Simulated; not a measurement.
# BaGe3Rh: a trial structure relaxed

Where does BaGe3Rh go from the start given, cubic perovskite type (Pm-3m, No. 221)?

Program: an electronic-structure code. Level of theory: DFT r2SCAN, scalar-relativistic, plane waves, PAW. These are calculated values, not measurements.

## (1) The structure to begin with

The structure is cubic, space group Pm-3m (No. 221). The conventional cell has a = 4.702 Å, b = 4.702 Å, c = 4.702 Å, α = 90.00°, β = 90.00°, γ = 90.00°. Ba (site symmetry m-3m) is surrounded by 12 Ge at 3.32 Å. Ge (site symmetry 4/mmm) is surrounded by 2 Rh at 2.35 Å. Around Rh (site symmetry m-3m) lie 6 Ge at 2.35 Å.

Coordinates:

```cif
data_structure
_symmetry_space_group_name_H-M 'P 1'
_symmetry_Int_Tables_number 1
_cell_length_a 4.7019
_cell_length_b 4.7019
_cell_length_c 4.7019
_cell_angle_alpha 90.000
_cell_angle_beta 90.000
_cell_angle_gamma 90.000
_cell_volume 103.95
loop_
_atom_site_label
_atom_site_type_symbol
_atom_site_fract_x
_atom_site_fract_y
_atom_site_fract_z
_atom_site_occupancy
Ba1 Ba 0.00000 0.00000 0.00000 1
Ge1 Ge 0.00000 0.50000 0.50000 1
Ge2 Ge 0.50000 0.00000 0.50000 1
Ge3 Ge 0.50000 0.50000 0.00000 1
Rh1 Rh 0.50000 0.50000 0.50000 1
```

## (2) Probe: one point at the start

The input, input.yaml:

```yaml
crystal:
  lattice:
    - [4.7019225817, 0.0, 0.0]
    - [0.0, 4.7019225817, 0.0]
    - [0.0, 0.0, 4.7019225817]
  atoms:
    - { symbol: Ba, position: [0.0, 0.0, 0.0] }
    - { symbol: Ge, position: [0.0, 0.5, 0.5] }
    - { symbol: Ge, position: [0.5, 0.0, 0.5] }
    - { symbol: Ge, position: [0.5, 0.5, 0.0] }
    - { symbol: Rh, position: [0.5, 0.5, 0.5] }
basis:
  ecutwfc: 500
kpoints:
  mp_grid: { grid: [4, 4, 4] }
hamiltonian:
  xc: r2scan
scf:
  occupations: { method: gaussian, width: 0.1 }
  lower_state_search: "off"
output:
  forces: true
  stress: true
  eigenvalues: true
```

Command:

```sh
$ dft run input.yaml --threads 1 --pin off --max-ram 2560MiB --backend cpu --events-out ev --progress --plain --runs-dir out
```

The log of the run, shortened:

```text
Warning: RAYON_NUM_THREADS=1 ignored (pool sized by the plan → 1); use --threads N
[...]
Pseudopotentials: kind: paw
Pseudopotential: Ba, paw, valence charge 10, recommended cutoff 500 eV (meta_gga), Ba.paw
Pseudopotential: Ge, paw, valence charge 14, recommended cutoff 500 eV (meta_gga), Ge.paw
Pseudopotential: Rh, paw, valence charge 17, recommended cutoff 500 eV (meta_gga), Rh.paw
Functional definition: r2SCAN
[...]
Crystal: 5 atoms, lattice volume = 103.950 Å³
Basis set: ecut = 500 eV, 2601 PW (Γ), exchange–correlation on 144×144×144 points (64 copies of the dense FFT grid, shifted against one another)
Bands: 42, of which v1, the nominal top of the filled ones, is band 35 counted from 1 (34 counted from 0)
[...]
SCF converged after 8 iterations
Free energy (F): -25288.388320 eV
[...]
E sigma→0 (E₀):  -25288.371422 eV
Entropy (-TS):   -0.033796 eV (-6.759 meV/atom)
Fermi energy:    12.851547 eV
[...]
--- Forces (eV/Å), atoms counted from 1 ---
  atom   1  Ba    -0.00000000    -0.00000000    -0.00000000
  atom   2  Ge     0.00000000    -0.00000000    -0.00000000
  atom   3  Ge    -0.00000000    -0.00000000    -0.00000000
  atom   4  Ge     0.00000000    -0.00000000     0.00000000
  atom   5  Rh     0.00000000    -0.00000000     0.00000000
[...]
--- Stress (GPa, compression-positive) ---
       13.978037       0.000000       0.000000
        0.000000      13.978037       0.000000
        0.000000       0.000000      13.978037
  P = ⅓ Tr σ = 13.9780 GPa (139.780 kbar)
--- Band table (eV; the first three rows and the last of 10) ---
[...]
```

Wall time 7.3 s (1 thread of Arm Neoverse V2, shared host); peak memory 0.59 GiB.

Read-out: pressure 14.0 GPa, largest force 0.00 eV/Å, gap on this mesh none (metal). With stress or forces this large, a rough relaxation on a coarse mesh goes ahead of the careful one.

## (3) Rough relaxation on the coarse mesh

Edit input.yaml of step 2 so:

```diff
@@ -24 +24,6 @@
   eigenvalues: true
+relax:
+  adjacent_minimum: "off"
+  f_tol: 0.04
+  max_steps: 70
+  cell: { stress_tol: 0.4 }
```

Command:

```sh
$ dft run input.yaml --threads 1 --pin off --max-ram 2560MiB --backend cpu --events-out ev --progress --plain --runs-dir out
```

The log of the run, shortened:

```text
Warning: RAYON_NUM_THREADS=1 ignored (pool sized by the plan → 1); use --threads N
[...]
[... 5 set-up lines as earlier in the session ...]
[...]
Crystal: 5 atoms, lattice volume = 103.950 Å³
[...]
  cell:  # Å, volume = 119.9451 Å³
    - [4.9316712905601765, -5.135813185032629e-34, -1.0271626370065257e-33]
    - [-5.135813185032629e-34, 4.9316712905601765, 0.0]
    - [-1.0271626370065257e-33, 0.0, 4.9316712905601765]
  atoms:
    - { symbol: Ba, position: [-3.413373130746921e-37, -1.856021639843637e-36, -1.6426858191719547e-36] }
    - { symbol: Ge, position: [-6.314740291881788e-36, 0.5, 0.5] }
    - { symbol: Ge, position: [0.5, 8.106761185523872e-37, 0.5] }
    - { symbol: Ge, position: [0.5, 0.5, 1.7066865653735254e-37] }
    - { symbol: Rh, position: [0.5, 0.5, 0.5] }
```

Wall time 24 s (1 thread of Arm Neoverse V2, shared host); peak memory 0.61 GiB.

The steps of the relaxation:

| step | energy from step 1 (eV/cell) | largest force component (eV/Å) | pressure (GPa) | volume (Å³) |
| --- | --- | --- | --- | --- |
| 1 | 0.0000 | 0.0000 | 13.98 | 103.95 |
| 2 | -0.6004 | 0.0000 | -0.14 | 119.95 |
| 3 | -0.6049 | 0.0000 | -0.13 | 119.95 |

Step 1 is the start. Step 3 repeats the geometry before it on a plane-wave basis chosen anew for that cell, so its energy need not be comparable with the rows above.

|  | before | after | change |
| --- | --- | --- | --- |
| a (Å) | 4.702 | 4.932 | +4.9 % |
| b (Å) | 4.702 | 4.932 | +4.9 % |
| c (Å) | 4.702 | 4.932 | +4.9 % |
| volume (Å³/atom) | 20.79 | 23.99 | +15.4 % |
| shortest distance (Å) | 2.351 | 2.466 | +4.9 % |
| space group (0.01 Å) | Pm-3m | Pm-3m | same |

The run keeps the 48 symmetry operations of the start, so it could not have lowered the symmetry.

## (4) Full relaxation

The input, input.yaml:

```yaml
crystal:
  lattice:
    - [4.9316712906, 0.0, 0.0]
    - [0.0, 4.9316712906, 0.0]
    - [0.0, 0.0, 4.9316712906]
  atoms:
    - { symbol: Ba, position: [0.0, 0.0, 0.0] }
    - { symbol: Ge, position: [0.0, 0.5, 0.5] }
    - { symbol: Ge, position: [0.5, 0.0, 0.5] }
    - { symbol: Ge, position: [0.5, 0.5, 0.0] }
    - { symbol: Rh, position: [0.5, 0.5, 0.5] }
basis:
  ecutwfc: 500
kpoints:
  mp_grid: { grid: [8, 8, 8] }
hamiltonian:
  xc: r2scan
scf:
  occupations: { method: gaussian, width: 0.1 }
output:
  forces: true
  stress: true
  eigenvalues: true
relax:
  adjacent_minimum: "off"
  f_tol: 0.01
  max_steps: 80
  cell: { stress_tol: 0.05 }
```

Command:

```sh
$ dft run input.yaml --threads 1 --pin off --max-ram 2560MiB --backend cpu --events-out ev --progress --plain --runs-dir out
```

The log of the run, shortened:

```text
Warning: RAYON_NUM_THREADS=1 ignored (pool sized by the plan → 1); use --threads N
[...]
[... 5 set-up lines as earlier in the session ...]
[...]
Crystal: 5 atoms, lattice volume = 119.945 Å³
[...]
  cell:  # Å, volume = 120.1447 Å³
    - [4.934406372592953, 0.0, 0.0]
    - [6.419766481290787e-35, 4.934406372592953, -4.012354050806742e-36]
    - [0.0, -4.012354050806742e-36, 4.934406372592953]
  atoms:
    - { symbol: Ba, position: [1.4644603960564165e-36, -1.5509042388791914e-37, -1.6017535581867058e-37] }
    - { symbol: Ge, position: [-1.6271782178404565e-37, 0.5, 0.5] }
    - { symbol: Ge, position: [0.5, 7.690959545261553e-38, 0.5] }
    - { symbol: Ge, position: [0.5, 0.5, 6.864658106514451e-38] }
    - { symbol: Rh, position: [0.5, 0.5, 0.5] }
```

Wall time 60 s (1 thread of Arm Neoverse V2, shared host); peak memory 0.69 GiB.

Relaxation path:

| step | E - E(step 1) (eV/cell) | largest force component (eV/Å) | pressure (GPa) | volume (Å³) |
| --- | --- | --- | --- | --- |
| 1 | 0.0000 | 0.0000 | 0.10 | 119.95 |
| 2 | 0.0000 | 0.0000 | -0.01 | 120.14 |
| 3 | 0.0000 | 0.0000 | -0.01 | 120.14 |

Step 1 is the start. Step 3 repeats the geometry before it on a plane-wave basis chosen anew for that cell, so its energy need not be comparable with the rows above.

|  | before | after | change |
| --- | --- | --- | --- |
| a (Å) | 4.932 | 4.934 | +0.1 % |
| b (Å) | 4.932 | 4.934 | +0.1 % |
| c (Å) | 4.932 | 4.934 | +0.1 % |
| volume (Å³/atom) | 23.99 | 24.03 | +0.2 % |
| shortest distance (Å) | 2.466 | 2.467 | +0.1 % |
| space group (0.01 Å) | Pm-3m | Pm-3m | same |

Forces and stress were held to the start's 48 operations: a distortion of lower symmetry was not tested.

## (5) Changed: ecutrho_ratio 6, preconditioner kerker_dos, spin_polarized true

The input, input.yaml:

```yaml
crystal:
  lattice:
    - [4.9344063726, 0.0, 0.0]
    - [0.0, 4.9344063726, 0.0]
    - [0.0, 0.0, 4.9344063726]
  atoms:
    - { symbol: Ba, position: [0.0, 0.0, 0.0] }
    - { symbol: Ge, position: [0.0, 0.5, 0.5] }
    - { symbol: Ge, position: [0.5, 0.0, 0.5] }
    - { symbol: Ge, position: [0.5, 0.5, 0.0] }
    - { symbol: Rh, position: [0.5, 0.5, 0.5] }
basis:
  ecutwfc: 500
  ecutrho_ratio: 6
kpoints:
  mp_grid: { grid: [8, 8, 8] }
hamiltonian:
  xc: r2scan
scf:
  occupations: { method: gaussian, width: 0.1 }
  mixing: { preconditioner: kerker_dos }
output:
  forces: true
  eigenvalues: true
  stress: true
magnetization:
  spin_polarized: true
```

Command:

```sh
$ dft run input.yaml --threads 1 --pin off --max-ram 2560MiB --backend cpu --events-out ev --progress --plain --runs-dir out
```

The log of the run:

```text
Warning: RAYON_NUM_THREADS=1 ignored (pool sized by the plan → 1); use --threads N
Engine: dft, aarch64-unknown-linux-gnu
[... 5 set-up lines as earlier in the session ...]
  parameter k0 = 0.174
  parameter k1 = 0.065
  parameter a1 = 4.9479
  exchange = r2scan_x(k0 = k0, k1 = k1, a1 = a1)
  correlation = r2scan_c
Crystal: 5 atoms, lattice volume = 120.145 Å³
Basis set: ecut = 500 eV, 2969 PW (Γ), exchange–correlation on 180×180×180 points (64 copies of the dense FFT grid, shifted against one another)
Bands: 42, of which v1, the nominal top of the filled ones, is band 35 counted from 1 (34 counted from 0)
Symmetry: 48 space group operations
Space group: Pm-3m (ITA 221), of the structure as read, at distance tolerance 4.9e-5 Å
k-points: 35 of 512
Non-local potential: Ba, projectors of the file, l = 0: 3, l = 1: 2, l = 2: 2, l = 3: 2
Non-local potential: Ge, projectors of the file, l = 0: 2, l = 1: 2, l = 2: 3, l = 3: 1
Non-local potential: Rh, projectors of the file, l = 0: 3, l = 1: 2, l = 2: 2, l = 3: 1
PAW form: soft (Blöchl's): semilocal exchange-correlation on the pseudo side does not see the compensation charge
PAW frozen core: Ba, regenerated for the run's functional (the file was generated under x = pbe(κ = 0.804, μ = 0.2195149727645171), c = pbe(β = 0.06672455060314922))
PAW frozen core: Ge, regenerated for the run's functional (the file was generated under x = pbe(κ = 0.804, μ = 0.2195149727645171), c = pbe(β = 0.06672455060314922))
PAW frozen core: Rh, regenerated for the run's functional (the file was generated under x = pbe(κ = 0.804, μ = 0.2195149727645171), c = pbe(β = 0.06672455060314922))
PAW one-centre angular grid: Ba, 302 points (default); XC on 160 Gauss nodes
PAW one-centre angular grid: Ge, 590 points (default); XC on 160 Gauss nodes
PAW one-centre angular grid: Rh, 590 points (default); XC on 160 Gauss nodes
Initial density: superposition of atomic densities (chi_scale 0.1, normalization cell, long waves kept (reshape's long-wave potential 0.00 eV rms))
Initial wavefunctions: pseudopotential atomic-orbital guess
Functional: x = r2scan, c = r2scan; τ floored in thin density (d = 2e-4 eV/Å³)
spin=Collinear: DOS-adaptive Kerker preconditioning applied to the charge; magnetization (m = ρ↑ − ρ↓) channel mixes plain (no charge-response kernel on spin).
SCF iter   1: F=—  HF=-25294.761283 eV  |F-HF|=—  |Δ(HF+E_count)|=         —  Δρ=8.20e-2 (↑8.20e-2 ↓8.20e-2)  dr2=6.66e1  dr2_τ=4.98e-1  dr2_m=0.00e0  M=0.000 μB ∫|m|=0.000 μB  β_m=0.30  ethr=3.10e-3  ⟨swp⟩=9.4  Hψ=6632  notcnv=0
SCF iter   2: F=—  HF=-25289.158485 eV  |F-HF|=—  |Δ(HF+E_count)|=    5.60e0  Δρ=1.62e-2 (↑1.62e-2 ↓1.62e-2)  dr2=3.02e0  dr2_τ=2.66e-1  dr2_m=0.00e0  M=0.000 μB ∫|m|=0.000 μB  β_m=0.32  ethr=3.10e-3  ⟨swp⟩=3.0  Hψ=3365  notcnv=0  defer=55
SCF iter   3: F=—  HF=-25289.266124 eV  |F-HF|=—  |Δ(HF+E_count)|=   1.08e-1  Δρ=1.20e-2 (↑1.20e-2 ↓1.20e-2)  dr2=1.50e0  dr2_τ=2.80e-3  dr2_m=0.00e0  M=0.000 μB ∫|m|=0.000 μB  β_m=0.66  ethr=3.10e-3  ⟨swp⟩=2.4  Hψ=1858  notcnv=0  defer=59
SCF iter   4: F=—  HF=-25286.047360 eV  |F-HF|=—  |Δ(HF+E_count)|=    3.22e0  Δρ=4.40e-2 (↑3.01e-2 ↓4.40e-2)  dr2=1.06e0  dr2_τ=1.11e-1  dr2_m=1.45e0  M=5.101 μB ∫|m|=5.101 μB  ethr=2.17e-3  ⟨swp⟩=3.7  Hψ=3213  notcnv=0  defer=60
Mixer restart at iter 4: flushing history
SCF iter   5: F=—  HF=-25288.558918 eV  |F-HF|=—  |Δ(HF+E_count)|=         —  Δρ=1.57e-2 (↑1.57e-2 ↓9.19e-3)  dr2=6.69e-1  dr2_τ=1.16e-2  dr2_m=1.18e-1  M=3.152 μB ∫|m|=3.230 μB  β_m=0.66  ethr=1.53e-3  ⟨swp⟩=4.9  Hψ=6339  notcnv=0  defer=89
SCF iter   6: F=—  HF=-25288.718265 eV  |F-HF|=—  |Δ(HF+E_count)|=   1.59e-1  Δρ=1.46e-2 (↑7.89e-3 ↓1.46e-2)  dr2=3.24e-1  dr2_τ=1.28e-2  dr2_m=1.08e-1  M=2.383 μB ∫|m|=2.523 μB  β_m=0.70  ethr=9.70e-4  ⟨swp⟩=3.0  Hψ=4637  notcnv=0  defer=128
SCF iter   7: F=—  HF=-25288.794289 eV  |F-HF|=—  |Δ(HF+E_count)|=   7.60e-2  Δρ=8.15e-3 (↑8.15e-3 ↓4.34e-3)  dr2=1.39e-1  dr2_τ=3.19e-3  dr2_m=3.46e-2  M=2.017 μB ∫|m|=2.177 μB  β_m=0.40  ethr=4.69e-4  ⟨swp⟩=2.3  Hψ=4164  notcnv=0  defer=138
SCF iter   8: F=—  HF=-25288.861000 eV  |F-HF|=—  |Δ(HF+E_count)|=   6.67e-2  Δρ=4.18e-3 (↑4.18e-3 ↓4.04e-3)  dr2=2.16e-2  dr2_τ=1.78e-4  dr2_m=1.71e-2  M=1.484 μB ∫|m|=1.657 μB  β_m=0.71  ethr=2.02e-4  ⟨swp⟩=2.5  Hψ=4124  notcnv=0  defer=121
SCF iter   9: F=—  HF=-25288.912716 eV  |F-HF|=—  |Δ(HF+E_count)|=   5.17e-2  Δρ=1.61e-3 (↑1.48e-3 ↓1.61e-3)  dr2=5.07e-3  dr2_τ=1.02e-4  dr2_m=1.94e-3  M=1.024 μB ∫|m|=1.131 μB  β_m=0.72  ethr=3.12e-5  ⟨swp⟩=2.6  Hψ=5567  notcnv=0  defer=121
SCF iter  10: F=—  HF=-25288.918064 eV  |F-HF|=—  |Δ(HF+E_count)|=   5.35e-3  Δρ=7.40e-4 (↑4.81e-4 ↓7.40e-4)  dr2=4.81e-4  dr2_τ=3.04e-5  dr2_m=3.61e-4  M=1.063 μB ∫|m|=1.144 μB  β_m=0.86  ethr=7.34e-6  ⟨swp⟩=2.5  Hψ=5347  notcnv=0  defer=121
SCF iter  11: F=—  HF=-25288.919445 eV  |F-HF|=—  |Δ(HF+E_count)|=   1.38e-3  Δρ=1.72e-4 (↑1.72e-4 ↓1.72e-4)  dr2=3.77e-5  dr2_τ=7.48e-7  dr2_m=2.68e-5  M=1.026 μB ∫|m|=1.081 μB  β_m=0.93  ethr=6.97e-7  ⟨swp⟩=2.6  Hψ=5426  notcnv=0  defer=121
SCF iter  12: F=—  HF=-25288.919593 eV  |F-HF|=—  |Δ(HF+E_count)|=   1.47e-4  Δρ=7.15e-5 (↑7.15e-5 ↓4.67e-5)  dr2=1.17e-5  dr2_τ=2.80e-7  dr2_m=2.14e-6  M=1.036 μB ∫|m|=1.089 μB  β_m=0.96  ethr=5.47e-8  ⟨swp⟩=2.2  Hψ=5387  notcnv=0  defer=124
SCF iter  13: F=—  HF=-25288.919608 eV  |F-HF|=—  |Δ(HF+E_count)|=   1.50e-5  Δρ=2.16e-5 (↑2.16e-5 ↓1.80e-5)  dr2=2.38e-6  dr2_τ=4.24e-8  dr2_m=4.51e-8  M=1.036 μB ∫|m|=1.088 μB  β_m=0.98  ethr=1.70e-8  ⟨swp⟩=2.0  Hψ=4540  notcnv=0  defer=124
SCF iter  14: F=—  HF=-25288.919609 eV  |F-HF|=—  |Δ(HF+E_count)|=   1.31e-6  Δρ=6.47e-6 (↑6.47e-6 ↓5.81e-6)  dr2=2.13e-7  dr2_τ=1.42e-9  dr2_m=1.39e-8  M=1.037 μB ∫|m|=1.089 μB  β_m=0.99  ethr=3.45e-9  ⟨swp⟩=2.0  Hψ=3794  notcnv=0  defer=124
iter 15 did not close the SCF: its close was put off for a magnetic moment that had not settled (scf_convergence_deferred on its scf_iter line)
SCF iter  15: F=-25288.919609 eV  HF=-25288.919609 eV  |F-HF|=4.10e-8  |Δ(HF+E_count)|=   3.99e-7  Δρ=5.44e-6 (↑1.51e-6 ↓5.44e-6)  dr2=7.65e-8  dr2_τ=1.32e-9  dr2_m=6.98e-9  M=1.037 μB ∫|m|=1.089 μB  β_m=0.97  ethr=1.45e-10  ⟨swp⟩=11.3  Hψ=15202  notcnv=0
iter 16 did not close the SCF: its close was put off for a magnetic moment that had not settled (scf_convergence_deferred on its scf_iter line)
SCF iter  16: F=-25288.919609 eV  HF=-25288.919609 eV  |F-HF|=6.50e-9  |Δ(HF+E_count)|=   2.18e-8  Δρ=1.44e-6 (↑1.07e-6 ↓1.44e-6)  dr2=2.75e-9  dr2_τ=6.28e-11  dr2_m=9.02e-10  M=1.037 μB ∫|m|=1.089 μB  β_m=0.85  ethr=1.11e-10  ⟨swp⟩=2.0  Hψ=10299  notcnv=0
SCF iter  17: F=-25288.919609 eV  HF=-25288.919609 eV  |F-HF|=1.02e-10  |Δ(HF+E_count)|=   1.80e-9  Δρ=4.66e-7 (↑4.66e-7 ↓3.81e-7)  dr2=5.53e-10  dr2_τ=6.79e-12  dr2_m=8.95e-11  M=1.037 μB ∫|m|=1.089 μB  ethr=3.99e-12  ⟨swp⟩=2.0  Hψ=8250  notcnv=0
SCF 1 converged in 17 iterations: F = -25288.919609 eV  dr2 = 5.53e-10
SCF converged after 17 iterations
Magnetization: 1.0367 μB (35.0183 up, 33.9817 down)
Absolute magnetization: 1.0911 μB (∫|ρ↑−ρ↓|, with the PAW one-centre terms)
Spin contamination: 0.0052 ħ² per cell (⟨S²⟩ above its minimum at these occupations)
Per-site moments (μB) at R_I (Å): [(0.05337499745445504, 1.4392752854681743), (0.07449942255425233, 1.01772131434875), (0.07449942255425236, 1.01772131434875), (0.07449942255425243, 1.01772131434875), (0.3163654881031811, 1.01772131434875)]
Free energy (F): -25288.919609 eV
Harris-Foulkes:  -25288.919609 eV  (|F-HF|=1.02e-10)
Internal energy: -25288.900265 eV  (E = F + TS)
E sigma→0 (E₀):  -25288.909937 eV
Entropy (-TS):   -0.019344 eV (-3.869 meV/atom)
Fermi energy:    10.618641 eV
--- Per-component energies (eV) ---
  E_band       = -718.819191
  E_kinetic    = 1074.212884
  E_local      = -10714.499796  (includes V_loc(G=0)·N_el)
  E_nonlocal   = 1665.336433
  E_hartree    = 4577.222663
  E_xc         = -580.079982
  E_vxc        = -664.964439  (∫ρ·V_xc dr)
  E_paw        = -14951.592533  (= ΣΔE_a)
  E_vpaw       = -1274.084163  (= ΣTr[D̂ρ^β])
  E_aug_tail   = 0.000101  (compensation charges beyond the density's cutoff)
  E_vtau       = 40.734357  (kinetic-family band-sum trace: ∫τ·v_τ [+ j·A + Jᵃ·Aᵃ] dr)
  E_ewald      = -6355.943196
  E_core_change = -3.556841  (= ΣΔE_core)
  E_smearing   = -0.019344  (= −TS)
  E_closure    = -0.000000  (closes the sum)
  Σ components = -25288.919609   (vs F -25288.919609, Δ=0.00e0)
--- Forces (eV/Å), atoms counted from 1 ---
  atom   1  Ba    -0.00000000     0.00000000     0.00000000
  atom   2  Ge     0.00000000     0.00000000     0.00000000
  atom   3  Ge    -0.00000000    -0.00000000    -0.00000000
  atom   4  Ge    -0.00000000     0.00000000    -0.00000000
  atom   5  Rh     0.00000000    -0.00000000     0.00000000
  max |Σ_I F_I| component: 2.92e-28 eV/Å
--- Stress (GPa, compression-positive) ---
       -0.041302       0.000000       0.000000
        0.000000      -0.041302       0.000000
        0.000000       0.000000      -0.041302
  P = ⅓ Tr σ = -0.0413 GPa (-0.413 kbar)
--- Band table (eV; the first three rows and the last of 70) ---
  k-point 0 ↑: bands = ["-70.5138", "-37.6753", "-37.6753", "-37.6753", "-18.0984", "-14.8222", "-14.8222", "-14.8222", "-14.8199", "-14.8199", "-14.7990", "-14.7829", "-14.7746", "-14.7746", "-14.7732", "-14.7732", "-14.7732", "-14.7326", "-14.7326", "-14.7326", "-2.9760", "-2.9760", "-2.9760", "-0.5472", "2.1501", "2.1501", "7.5722", "7.5722", "7.5722", "7.7746", "7.7746", "7.7746", "9.4503", "9.4503", "11.1639", "11.1639", "11.1639", "13.2734", "13.2734", "13.4454", "13.5788", "13.5788"]
  k-point 1 ↑: bands = ["-70.5138", "-37.6757", "-37.6753", "-37.6753", "-18.0974", "-14.8222", "-14.8222", "-14.8221", "-14.8198", "-14.8191", "-14.7997", "-14.7821", "-14.7746", "-14.7733", "-14.7729", "-14.7716", "-14.7716", "-14.7341", "-14.7341", "-14.7326", "-3.0358", "-2.9716", "-2.9716", "-0.4112", "2.1357", "2.1701", "7.3129", "7.4077", "7.4077", "7.5769", "7.8799", "7.8799", "9.4246", "9.7494", "10.7166", "11.1242", "11.1242", "12.8374", "13.4350", "13.4350", "13.7438", "13.9421"]
  k-point 2 ↑: bands = ["-70.5138", "-37.6765", "-37.6753", "-37.6753", "-18.0950", "-14.8222", "-14.8222", "-14.8219", "-14.8197", "-14.8171", "-14.8015", "-14.7812", "-14.7746", "-14.7735", "-14.7674", "-14.7671", "-14.7671", "-14.7382", "-14.7382", "-14.7326", "-3.1664", "-2.9610", "-2.9610", "-0.0510", "2.0393", "2.2198", "6.6004", "7.1946", "7.1946", "7.5882", "7.9284", "7.9284", "9.3111", "10.0168", "10.1140", "11.1752", "11.1752", "12.4541", "13.0730", "13.0730", "14.0525", "14.1114"]
  k-point 34 ↓: bands = ["-70.1719", "-37.3188", "-37.3188", "-37.3188", "-18.0436", "-14.7937", "-14.7858", "-14.7858", "-14.7820", "-14.7820", "-14.7820", "-14.7492", "-14.7492", "-14.7492", "-14.7366", "-14.7366", "-14.7366", "-14.7285", "-14.7285", "-14.7285", "-3.0651", "-3.0651", "-3.0651", "2.1532", "2.1532", "2.1532", "5.0039", "6.3097", "6.3097", "6.4819", "6.4819", "6.4819", "10.8050", "10.8050", "10.8050", "14.2010", "14.2010", "14.2010", "14.5946", "15.2898", "15.2898", "15.2898"]
```

Run time: 68 s. Hardware: 1 thread of Arm Neoverse V2, shared host; peak memory 1.1 GiB.

| run | ending | energy change | pressure (GPa) | gap (eV) | abs. moment (μB) | force (eV/Å) | cycles | time |
| --- | --- | --- | --- | --- | --- | --- | --- | --- |
| step 4 | converged | 0 | 0.0 | 0.00 | 0.00 | 0.00 | - | 60 s |
| variant | converged | -4.1 meV/atom | 0.0 | 0.00 | 1.09 | 0.00 | 17 | 68 s |

Changing the numerical grids, mixing and spin polarisation moves the energy by -4.1 meV/atom, and the absolute moment goes from 0.00 to 1.09 μB.

(Part 1 of 2 ends here.)
